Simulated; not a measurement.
What does this script print? It uses the program's Python interface.

Script `run_deck.py`:
```python
"""Run C2H7ISi from an input written out key by key."""

import dft as az
import numpy as np

DECK = """
crystal:
  periodic: [false, false, false]
  atoms:
    - { symbol: C, position_ang: [-0.8235, 1.2684, -0.0818] }
    - { symbol: Si, position_ang: [-0.459, -0.4915, -0.1145] }
    - { symbol: C, position_ang: [1.2517, -0.805, 0.4139] }
    - { symbol: I, position_ang: [-0.658, -1.3234, -2.4096] }
    - { symbol: H, position_ang: [-0.2062, 1.8772, -0.7681] }
    - { symbol: H, position_ang: [-0.7739, 1.7415, 0.9141] }
    - { symbol: H, position_ang: [-1.874, 1.4903, -0.4193] }
    - { symbol: H, position_ang: [-1.3571, -1.2119, 0.7585] }
    - { symbol: H, position_ang: [2.0079, -0.2734, -0.1733] }
    - { symbol: H, position_ang: [1.4473, -0.4543, 1.4755] }
    - { symbol: H, position_ang: [1.5102, -1.8747, 0.4252] }
basis:
  gaussian: { orbitals: def2-SVP }
hamiltonian:
  xc: b3lyp
output:
  forces: true
"""


def main() -> None:
    session = az.Session.from_yaml(DECK)
    rep = session.plan(threads=1).execute().report

    print("reference energy %16.6f eV" % rep["reference_energy_ev"])
    print("total energy     %16.6f eV" % rep["free_energy_ev"])
    print("occupied orbitals outside the frozen core (up, down):", rep["n_occupied"], " frozen:", rep["n_frozen"], " virtual:", rep["n_virtual"])
    symbols = ["C", "Si", "C", "I", "H", "H", "H", "H", "H", "H", "H"]
    state = rep["mean_field"]["state"]
    print(f"mean field: {state['energy']['hartree']:.7f} Ha, <S^2> = {abs(state['spin_squared']):.4f}, stability: {state.get('stability', {}).get('kind')}")

    forces = np.array(rep["forces_ev_ang"])
    print("largest force", round(float(np.linalg.norm(forces, axis=1).max()), 4), "eV/A, rms", round(float(np.sqrt((forces ** 2).mean())), 4))
    charges = rep["charge_distribution"]
    dipole = np.array(charges["dipole_moment_e_ang"]) * 4.803205
    print("dipole (D): {:.3f} {:.3f} {:.3f}, length {:.3f}".format(*dipole, np.linalg.norm(dipole)))
    print("atom  Mulliken   Lowdin")
    for symbol, m, l in zip(symbols, charges["mulliken_charges_e"], charges["lowdin_charges_e"]):
        print(f"{symbol:4s} {m:9.3f} {l:8.3f}")


if __name__ == "__main__":
    main()
```

```console
$ python run_deck.py
reference energy    -18167.360723 eV
total energy        -18167.360723 eV
occupied orbitals outside the frozen core (up, down): [29, 29]  frozen: 0  virtual: [78, 78]
mean field: -667.6381923 Ha, <S^2> = 0.0000, stability: minimum
largest force 2.8995 eV/A, rms 0.7133
dipole (D): 0.581 1.249 1.723, length 2.205
atom  Mulliken   Lowdin
C       -0.209   -0.112
Si       0.421    0.153
C       -0.209   -0.113
I       -0.226    0.028
H        0.054    0.021
H        0.048    0.022
H        0.054    0.026
H       -0.080   -0.083
H        0.049    0.014
H        0.044    0.029
H        0.054    0.016
```

Total energies depend on the basis set; only differences at equal settings carry meaning. The geometry is a force-field or estimated start, not a minimum of this method, and the basis set is short of its limit. def2 sets replace the cores of elements past krypton by effective core potentials. The Löwdin charges here are taken after orthogonalising the functions within each atom; they differ from plain Löwdin charges, and their signs can be unphysical. b3lyp holds the VWN-RPA fit, as in Gaussian; the form of ORCA and Turbomole is b3lyp5. Wall time of the script: 5.4 s on 1 thread of Arm Neoverse V2 (shared host), peak memory 0.29 GiB.
